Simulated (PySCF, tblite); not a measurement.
# C6H9O2−: tautomers, NMR shifts, electronic excitations, part 2 of 4

tblite 0.8.0 and PySCF 2.14.0. Atoms count from 0. Earlier steps stand in the parts before.

## 9. Optimising the geometry at PBE0-D3(BJ)/def2-SVP

This step treats C6H9O2−, `C=CC/C(C)=C(/[O-])O`.

Job settings and geometry (Å):

```
{"job": {"xc": "PBE0", "basis": "def2-SVP", "d3": "d3bj", "grid": 1, "kind": "geom"}, "charge": -1, "multiplicity": 1}
C      2.374492     0.176642    -1.064271
C      1.289737    -0.587726    -0.994402
C      0.510039    -0.857105     0.246043
C     -0.677852     0.071003     0.172440
C     -0.436249     1.507409     0.533429
C     -1.888808    -0.317623    -0.319302
O     -2.940917     0.349267    -0.454713
O     -1.987773    -1.699526    -0.687096
H      2.847567     0.567363    -0.175856
H      2.829873     0.460716    -2.002691
H      0.830948    -0.953080    -1.904779
H      0.168265    -1.893221     0.273445
H      1.113435    -0.646110     1.137722
H     -1.351140     2.068438     0.357737
H     -0.153521     1.621714     1.588742
H      0.368807     1.948948    -0.067919
H     -2.910899    -1.793048    -0.952443
```

The program printed:

```text
step   0  E = -383.78774637  max force = 0.036159
step   1  E = -383.79085309  max force = 0.005121
step   2  E = -383.79108097  max force = 0.004781
step   3  E = -383.79119066  max force = 0.003898
step   4  E = -383.79128984  max force = 0.001791
step   5  E = -383.79132575  max force = 0.000637
step   6  E = -383.79133194  max force = 0.000673
step   7  E = -383.79134377  max force = 0.000368
optimisation converged
```

Run time: 2.5 min. Hardware: 1 thread of Arm Neoverse N1, shared host; peak memory 0.64 GiB.

Along the way:

| step | energy from step 0 (eV) | largest force component (eV/Å) |
| --- | --- | --- |
| 0 | 0.0000 | 1.8594 |
| 1 | -0.0845 | 0.2633 |
| 2 | -0.0907 | 0.2458 |
| 3 | -0.0937 | 0.2004 |
| 4 | -0.0964 | 0.0921 |
| 5 | -0.0974 | 0.0328 |
| 6 | -0.0976 | 0.0346 |
| 7 | -0.0979 | 0.0189 |

Close pairs (by a distance rule), those that changed most:

| bond | before (Å) | after (Å) | change (Å) |
| --- | --- | --- | --- |
| C3–C5 | 1.364 | 1.392 | +0.028 |
| C5–O7 | 1.433 | 1.407 | -0.027 |
| C0–H8 | 1.080 | 1.097 | +0.017 |
| C4–H15 | 1.098 | 1.114 | +0.016 |
| C4–H14 | 1.098 | 1.114 | +0.016 |
| C1–H10 | 1.083 | 1.098 | +0.015 |
| C0–H9 | 1.081 | 1.095 | +0.014 |
| C2–H12 | 1.097 | 1.111 | +0.014 |

The next job starts from the end point, and lists it.

| at the end point | value |
| --- | --- |
| point group (found at 0.08 Å tolerance) | C1 |
| rotational constants (GHz, main isotopes) | 3.514, 1.311, 1.070 |

## 10. Single point (C₆H₉O₂−, C=CC/C(C)=C(/[O-])O): wB97X-D3(BJ)/ma-def2-SVP

Geometry: PBE0-D3(BJ)/def2-SVP.

Job settings and geometry (Å):

```
{"job": {"kind": "sp", "xc": "wB97X", "basis": "ma-def2-SVP", "d3": "d3bj", "grid": 2}, "charge": -1, "multiplicity": 1}
C      2.489916     0.200573    -1.004133
C      1.349386    -0.506215    -0.999876
C      0.508155    -0.832785     0.196992
C     -0.708074     0.051078     0.177964
C     -0.554613     1.475514     0.594494
C     -1.919256    -0.375720    -0.358063
O     -2.995350     0.238771    -0.501576
O     -1.929382    -1.710860    -0.801410
H      2.955774     0.524001    -0.065597
H      2.984504     0.501729    -1.933882
H      0.895844    -0.796855    -1.956934
H      0.203361    -1.891104     0.163062
H      1.110132    -0.684618     1.118685
H     -1.513288     1.996560     0.447351
H     -0.266107     1.595690     1.664034
H      0.223116     2.023614     0.016028
H     -2.850206    -1.784864    -1.082978
```

The program printed:

```text
coarse grid: 14272 points
cycle   1  E = -384.1438641668  dE =  1.224e+00  |g| = 9.190e-01  |ddm| = 5.456e+00
cycle   2  E = -384.1229711938  dE =  2.089e-02  |g| = 1.066e+00  |ddm| = 5.894e+00
cycle   3  E = -384.3264356286  dE = -2.035e-01  |g| = 1.286e-01  |ddm| = 3.988e+00
cycle   4  E = -384.3294475317  dE = -3.012e-03  |g| = 6.026e-02  |ddm| = 3.317e-01
cycle   5  E = -384.3302291291  dE = -7.816e-04  |g| = 1.115e-02  |ddm| = 2.026e-01
cycle   6  E = -384.3302654843  dE = -3.636e-05  |g| = 4.199e-03  |ddm| = 5.347e-02
cycle   7  E = -384.3302723895  dE = -6.905e-06  |g| = 1.622e-03  |ddm| = 2.221e-02
final grid: 138016 points
cycle   8  E = -384.3957548731  dE = -2.522e-05  |g| = 6.985e-03  |ddm| = 8.050e-02
cycle   9  E = -384.3957525640  dE =  2.309e-06  |g| = 8.151e-03  |ddm| = 2.238e-02
cycle  10  E = -384.3957648368  dE = -1.227e-05  |g| = 5.274e-04  |ddm| = 1.569e-02
cycle  11  E = -384.3957649018  dE = -6.500e-08  |g| = 3.775e-04  |ddm| = 1.980e-03
cycle  12  E = -384.3957649412  dE = -3.940e-08  |g| = 7.700e-05  |ddm| = 2.302e-03
cycle  13  E = -384.3957649444  dE = -3.150e-09  |g| = 2.880e-05  |ddm| = 7.846e-04
converged SCF energy = -384.3957649444
```

Run time: 27 s. Hardware: 1 thread of Arm Neoverse N1, shared host; peak memory 0.7 GiB.

## 11. Single point (C₆H₉O₂−, C=CC/C(C)=C(/[O-])O): wB97X-D3(BJ)/ma-def2-SVP in benzonitrile

Geometry: PBE0-D3(BJ)/def2-SVP.

Settings changed since step 10:

```diff
@@ -1,2 +1,2 @@
-{"job": {"kind": "sp", "xc": "wB97X", "basis": "ma-def2-SVP", "d3": "d3bj", "grid": 2}, "charge": -1, "multiplicity": 1}
+{"job": {"kind": "sp", "xc": "wB97X", "basis": "ma-def2-SVP", "d3": "d3bj", "grid": 2, "solvent": "benzonitrile"}, "charge": -1, "multiplicity": 1}
 C      2.489916     0.200573    -1.004133
```

The program printed:

```text
final grid: 138016 points
cycle   1  E = -384.4831057786  dE = -3.124e-03  |g| = 3.752e-02  |ddm| = 1.271e+00
cycle   2  E = -384.4835238173  dE = -4.180e-04  |g| = 2.857e-02  |ddm| = 3.903e-01
cycle   3  E = -384.4837271556  dE = -2.033e-04  |g| = 9.379e-03  |ddm| = 8.994e-02
cycle   4  E = -384.4837758630  dE = -4.871e-05  |g| = 4.395e-03  |ddm| = 8.645e-02
cycle   5  E = -384.4837899287  dE = -1.407e-05  |g| = 1.150e-03  |ddm| = 5.339e-02
cycle   6  E = -384.4837911320  dE = -1.203e-06  |g| = 5.748e-04  |ddm| = 1.259e-02
cycle   7  E = -384.4837913661  dE = -2.342e-07  |g| = 1.566e-04  |ddm| = 7.009e-03
cycle   8  E = -384.4837913849  dE = -1.877e-08  |g| = 4.037e-05  |ddm| = 1.659e-03
cycle   9  E = -384.4837913863  dE = -1.430e-09  |g| = 1.705e-05  |ddm| = 4.634e-04
converged SCF energy = -384.4837913863
```

Run time: 31 s. Hardware: 1 thread of Arm Neoverse N1, shared host; peak memory 0.88 GiB.

## 12. Tautomers: wB97X-D3(BJ)/ma-def2-SVP

This step combines the energies above: geometries from PBE0-D3(BJ)/def2-SVP, zero-point and thermal terms from GFN2-xTB.

Job settings and geometry (Å):

```
{"job": {"kind": "ta", "tautomers": ["C=CCC(C)=C([O-])O"], "geom": {"xc": "PBE0", "basis": "def2-SVP", "d3": "d3bj", "grid": 1}, "level": {"xc": "wB97X", "basis": "ma-def2-SVP", "d3": "d3bj", "solvents": ["benzonitrile"]}}, "charge": -1, "multiplicity": 1}
C     -2.574010    -0.710205    -0.527719
C     -1.366213    -1.050934    -0.063195
C     -0.046116    -0.713576    -0.658438
C      0.857274     0.121080     0.252015
C      0.397967     1.560368     0.404082
C      2.364816     0.009491    -0.214707
O      2.681146    -1.085672    -0.720773
O      3.067758     1.011127     0.007928
H     -2.680386    -0.126136    -1.448799
H     -3.495241    -0.995564    -0.009710
H     -1.319825    -1.625216     0.874528
H      0.546986    -1.622851    -0.866946
H     -0.185156    -0.193054    -1.623321
H      0.844943    -0.356032     1.253794
H      0.360807     2.056816    -0.580901
H     -0.604795     1.641045     0.861070
H      1.133857     2.110075     1.006489
```

Output (the driver's rows laid out field by field):

```text
tautomers, wB97X-D3(BJ)/ma-def2-SVP // PBE0-D3(BJ)/def2-SVP

row 1
  formula                 C6H9O2
  charge                  -1
  multiplicity            1
  smiles                  C=CC[C@H](C)C(=O)[O-]
  kept                    yes
  pieces                  1
  point_group             C1
  electronic              0.0
  enthalpy                0.0
  free_energy             0.0
  solution                benzonitrile 0.0
  share_gas               1.0
  share_solution          benzonitrile 1.0

row 2
  formula                 C6H9O2
  charge                  -1
  multiplicity            1
  smiles                  C=CC/C(C)=C(/[O-])O
  kept                    yes
  pieces                  1
  point_group             C1
  electronic              104.77
  enthalpy                100.2
  free_energy             101.88
  solution                benzonitrile 126.24
  share_gas               1.417e-18
  share_solution          benzonitrile 7.651e-23
```

Wall time 9.8 min (1 thread of Arm Neoverse N1, shared host); peak memory 0.88 GiB.

Energies above the first form (kJ/mol, gas phase, 298 K for the thermal columns):

| no. | tautomer | electronic | enthalpy | free energy |
| --- | --- | --- | --- | --- |
| form 0 | C=CC[C@H](C)C(=O)[O-] | 0.0 | 0.0 | 0.0 |
| form 1 | C=CC/C(C)=C(/[O-])O | 104.8 | 100.2 | 101.9 |

Free energies in a continuum (kJ/mol, same sign): benzonitrile: form 0 0.0, form 1 126.2.

Shares at 298 K in the gas phase: 0: 100 %, 1: 0 %.

## 13. NMR shifts: GIAO PBE0/pcSseg-1

Settings changed since step 12:

```diff
@@ -1,2 +1,2 @@
-{"job": {"kind": "ta", "tautomers": ["C=CCC(C)=C([O-])O"], "geom": {"xc": "PBE0", "basis": "def2-SVP", "d3": "d3bj", "grid": 1}, "level": {"xc": "wB97X", "basis": "ma-def2-SVP", "d3": "d3bj", "solvents": ["benzonitrile"]}}, "charge": -1, "multiplicity": 1}
+{"job": {"kind": "nmr", "xc": "PBE0", "basis": "pcSseg-1", "pop": false}, "charge": -1, "multiplicity": 1}
 C     -2.574010    -0.710205    -0.527719
```

Method: GIAO PBE0/pcSseg-1 NMR shielding, non-relativistic, gas phase.

The program printed:

```text
coarse grid: 14272 points
cycle   1  E = -383.7504163492  dE =  9.658e-01  |g| = 1.098e+00  |ddm| = 3.611e+00
cycle   2  E = -383.3929715274  dE =  3.574e-01  |g| = 1.766e+00  |ddm| = 3.577e+00
cycle   3  E = -383.9837704074  dE = -5.908e-01  |g| = 1.879e-01  |ddm| = 2.690e+00
cycle   4  E = -383.9913427673  dE = -7.572e-03  |g| = 7.469e-02  |ddm| = 2.490e-01
cycle   5  E = -383.9923474968  dE = -1.005e-03  |g| = 3.935e-02  |ddm| = 8.822e-02
cycle   6  E = -383.9926380700  dE = -2.906e-04  |g| = 8.725e-03  |ddm| = 3.720e-02
cycle   7  E = -383.9926505415  dE = -1.247e-05  |g| = 3.183e-03  |ddm| = 9.702e-03
cycle   8  E = -383.9926527870  dE = -2.245e-06  |g| = 9.637e-04  |ddm| = 3.498e-03
final grid: 138016 points
cycle   9  E = -384.0622849844  dE = -2.774e-05  |g| = 1.209e-02  |ddm| = 2.917e-02
cycle  10  E = -384.0622460826  dE =  3.890e-05  |g| = 1.877e-02  |ddm| = 2.744e-02
cycle  11  E = -384.0623139985  dE = -6.792e-05  |g| = 1.591e-03  |ddm| = 1.745e-02
cycle  12  E = -384.0623145242  dE = -5.258e-07  |g| = 2.736e-04  |ddm| = 1.290e-03
cycle  13  E = -384.0623145306  dE = -6.358e-09  |g| = 2.255e-04  |ddm| = 4.329e-04
cycle  14  E = -384.0623145399  dE = -9.347e-09  |g| = 4.171e-05  |ddm| = 2.063e-04
cycle  15  E = -384.0623145403  dE = -3.336e-10  |g| = 1.397e-05  |ddm| = 5.539e-05
converged SCF energy = -384.0623145403

GIAO shielding tensors (ppm)
atom      isotropic    diamagn.    paramagn.     s11        s22        s33       span
  0 C       74.406     254.932    -180.526    -34.255    106.095    151.379    185.634
  1 C       22.741     256.076    -233.335   -106.863     27.029    148.056    254.919
  2 C      137.421     248.623    -111.202    120.763    140.574    150.925     30.162
  3 C      141.543     251.118    -109.575    127.470    139.972    157.189     29.719
  4 C      165.479     248.572     -83.094    154.190    162.783    179.462     25.272
  5 C       13.063     243.586    -230.523    -74.390     48.670     64.908    139.297
  6 O       19.866     407.666    -387.800   -205.987    -34.737    300.324    506.311
  7 O        6.943     404.887    -397.944   -224.771    -53.607    299.208    523.979
  8 H       26.628      32.218      -5.591     23.429     25.951     30.504      7.075
  9 H       26.773      29.656      -2.883     23.527     25.746     31.045      7.518
 10 H       25.263      32.419      -7.156     22.091     25.362     28.335      6.245
 11 H       26.884      31.385      -4.501     21.619     26.737     32.296     10.677
 12 H       30.197      33.649      -3.452     27.386     29.937     33.266      5.880
 13 H       30.086      33.980      -3.894     27.726     29.227     33.306      5.580
 14 H       31.206      32.077      -0.871     28.175     28.975     36.469      8.294
 15 H       30.792      32.205      -1.413     26.413     30.351     35.612      9.199
 16 H       29.135      31.243      -2.108     24.365     27.840     35.199     10.834
```

It took 43 s on 1 thread of Arm Neoverse N1, shared host; peak memory 0.8 GiB.

Shifts follow as δ = σ(reference) − σ, with reference shieldings (ppm) from runs at the same level and on the same kind of geometry: 1H TMS 31.27, 13C TMS 184.4, 17O H2O 334.6. The references are single molecules in the gas phase, so shifts against H2O, NH3, PH3, H3PO4 or CFCl3 are not on the usual liquid scales and can be off by tens of ppm. Atoms listed in one row are averaged.

| atoms | environment | σ (ppm) | δ (ppm) |
| --- | --- | --- | --- |
| C5 | carboxylate carbon | 13.1 | 171.3 |
| C1 | alkene CH | 22.7 | 161.7 |
| C0 | terminal =CH2 carbon | 74.4 | 110.0 |
| C2 | allylic sp3 CH2 | 137.4 | 47.0 |
| C3 | sp3 CH α to a carbonyl | 141.5 | 42.9 |
| C4 | methyl carbon | 165.5 | 18.9 |
| H10 | hydrogen on an alkene CH | 25.26 | 6.00 |
| H8 | hydrogen on a terminal =CH2 carbon | 26.63 | 4.64 |
| H9 | hydrogen on a terminal =CH2 carbon | 26.77 | 4.49 |
| H11 | hydrogen on an allylic sp3 CH2 | 26.88 | 4.38 |
| H13 | hydrogen on an sp3 CH α to a carbonyl | 30.09 | 1.18 |
| H12 | hydrogen on an allylic sp3 CH2 | 30.20 | 1.07 |
| H14, H15, H16 | hydrogen on a methyl carbon | 30.38 | 0.89 |
| O7 | carboxylate oxygen | 6.9 | 327.6 |
| O6 | carboxylate oxygen | 19.9 | 314.7 |

## 14. NMR shifts (C₆H₉O₂−, C=CC/C(C)=C(/[O-])O): GIAO PBE0/pcSseg-1

Job settings and geometry (Å):

```
{"job": {"kind": "nmr", "xc": "PBE0", "basis": "pcSseg-1", "pop": false}, "charge": -1, "multiplicity": 1}
C      2.489916     0.200573    -1.004133
C      1.349386    -0.506215    -0.999876
C      0.508155    -0.832785     0.196992
C     -0.708074     0.051078     0.177964
C     -0.554613     1.475514     0.594494
C     -1.919256    -0.375720    -0.358063
O     -2.995350     0.238771    -0.501576
O     -1.929382    -1.710860    -0.801410
H      2.955774     0.524001    -0.065597
H      2.984504     0.501729    -1.933882
H      0.895844    -0.796855    -1.956934
H      0.203361    -1.891104     0.163062
H      1.110132    -0.684618     1.118685
H     -1.513288     1.996560     0.447351
H     -0.266107     1.595690     1.664034
H      0.223116     2.023614     0.016028
H     -2.850206    -1.784864    -1.082978
```

Method: GIAO PBE0/pcSseg-1 NMR shielding, non-relativistic, gas phase.

The program printed:

```text
coarse grid: 14272 points
cycle   1  E = -383.7409949354  dE =  1.026e+00  |g| = 1.012e+00  |ddm| = 3.718e+00
cycle   2  E = -383.4136721787  dE =  3.273e-01  |g| = 1.628e+00  |ddm| = 3.074e+00
cycle   3  E = -383.9317852960  dE = -5.181e-01  |g| = 3.437e-01  |ddm| = 2.298e+00
cycle   4  E = -383.9555477445  dE = -2.376e-02  |g| = 7.568e-02  |ddm| = 3.564e-01
cycle   5  E = -383.9563405068  dE = -7.928e-04  |g| = 3.439e-02  |ddm| = 7.420e-02
cycle   6  E = -383.9566151296  dE = -2.746e-04  |g| = 9.351e-03  |ddm| = 3.476e-02
cycle   7  E = -383.9566345674  dE = -1.944e-05  |g| = 3.590e-03  |ddm| = 1.072e-02
cycle   8  E = -383.9566375890  dE = -3.022e-06  |g| = 5.179e-04  |ddm| = 3.713e-03
final grid: 138016 points
cycle   9  E = -384.0249511659  dE = -2.473e-05  |g| = 1.215e-02  |ddm| = 3.334e-02
cycle  10  E = -384.0248982725  dE =  5.289e-05  |g| = 2.020e-02  |ddm| = 2.752e-02
cycle  11  E = -384.0249799760  dE = -8.170e-05  |g| = 2.723e-03  |ddm| = 1.963e-02
cycle  12  E = -384.0249815193  dE = -1.543e-06  |g| = 3.678e-04  |ddm| = 2.384e-03
cycle  13  E = -384.0249815392  dE = -1.992e-08  |g| = 1.639e-04  |ddm| = 4.073e-04
cycle  14  E = -384.0249815446  dE = -5.324e-09  |g| = 3.143e-05  |ddm| = 1.602e-04
cycle  15  E = -384.0249815448  dE = -1.976e-10  |g| = 1.414e-05  |ddm| = 5.233e-05
converged SCF energy = -384.0249815448

GIAO shielding tensors (ppm)
atom      isotropic    diamagn.    paramagn.     s11        s22        s33       span
  0 C       85.783     254.720    -168.937    -10.219    114.743    152.827    163.046
  1 C       36.724     254.977    -218.253    -84.984     44.657    150.500    235.484
  2 C      141.046     243.790    -102.744    120.071    148.033    155.034     34.964
  3 C      144.449     256.682    -112.232    100.072    147.051    186.225     86.153
  4 C      168.175     245.301     -77.126    149.549    168.446    186.531     36.981
  5 C       19.699     245.406    -225.708    -75.403     66.233     68.266    143.669
  6 O       76.616     405.547    -328.931    -17.998     20.256    227.590    245.588
  7 O      155.247     389.906    -234.659     79.227    101.340    285.174    205.947
  8 H       27.443      32.089      -4.647     24.162     26.430     31.736      7.575
  9 H       27.264      29.667      -2.403     24.528     25.745     31.518      6.990
 10 H       25.712      31.680      -5.968     21.877     26.287     28.972      7.094
 11 H       27.811      30.532      -2.721     23.834     27.673     31.926      8.091
 12 H       29.606      31.620      -2.014     25.624     28.997     34.198      8.574
 13 H       28.837      30.481      -1.644     23.718     28.912     33.882     10.164
 14 H       30.546      30.191       0.355     25.477     27.996     38.164     12.686
 15 H       30.054      30.780      -0.726     25.694     28.951     35.516      9.822
 16 H       29.334      32.897      -3.563     25.660     25.984     36.357     10.697
```

It took 42 s on 1 thread of Arm Neoverse N1, shared host; peak memory 0.87 GiB.

The references, computed at this level on geometries of the same kind, shield at (ppm): 1H TMS 31.27, 13C TMS 184.4, 17O H2O 334.6. Their shielding less the atom's gives the shift. The references are single molecules in the gas phase, so shifts against H2O, NH3, PH3, H3PO4 or CFCl3 are not on the usual liquid scales and can be off by tens of ppm. Atoms listed in one row are averaged.

| atoms | environment | σ (ppm) | δ (ppm) |
| --- | --- | --- | --- |
| C5 | alkene carbon bearing oxygen | 19.7 | 164.7 |
| C1 | alkene CH | 36.7 | 147.7 |
| C0 | terminal =CH2 carbon | 85.8 | 98.6 |
| C2 | allylic sp3 CH2 | 141.0 | 43.4 |
| C3 | β carbon of an enol-ether or enamine type C=C | 144.4 | 40.0 |
| C4 | allylic methyl carbon | 168.2 | 16.2 |
| H10 | hydrogen on an alkene CH | 25.71 | 5.55 |
| H9 | hydrogen on a terminal =CH2 carbon | 27.26 | 4.00 |
| H8 | hydrogen on a terminal =CH2 carbon | 27.44 | 3.82 |
| H11, H12 | hydrogen on an allylic sp3 CH2 | 28.71 | 2.56 |
| H16 | hydrogen on an enol oxygen | 29.33 | 1.93 |
| H13, H14, H15 | hydrogen on an allylic methyl carbon | 29.81 | 1.45 |
| O6 | oxygen bonded to C | 76.6 | 257.9 |
| O7 | enol oxygen | 155.2 | 179.3 |

(Continued in part 3 of 4.)
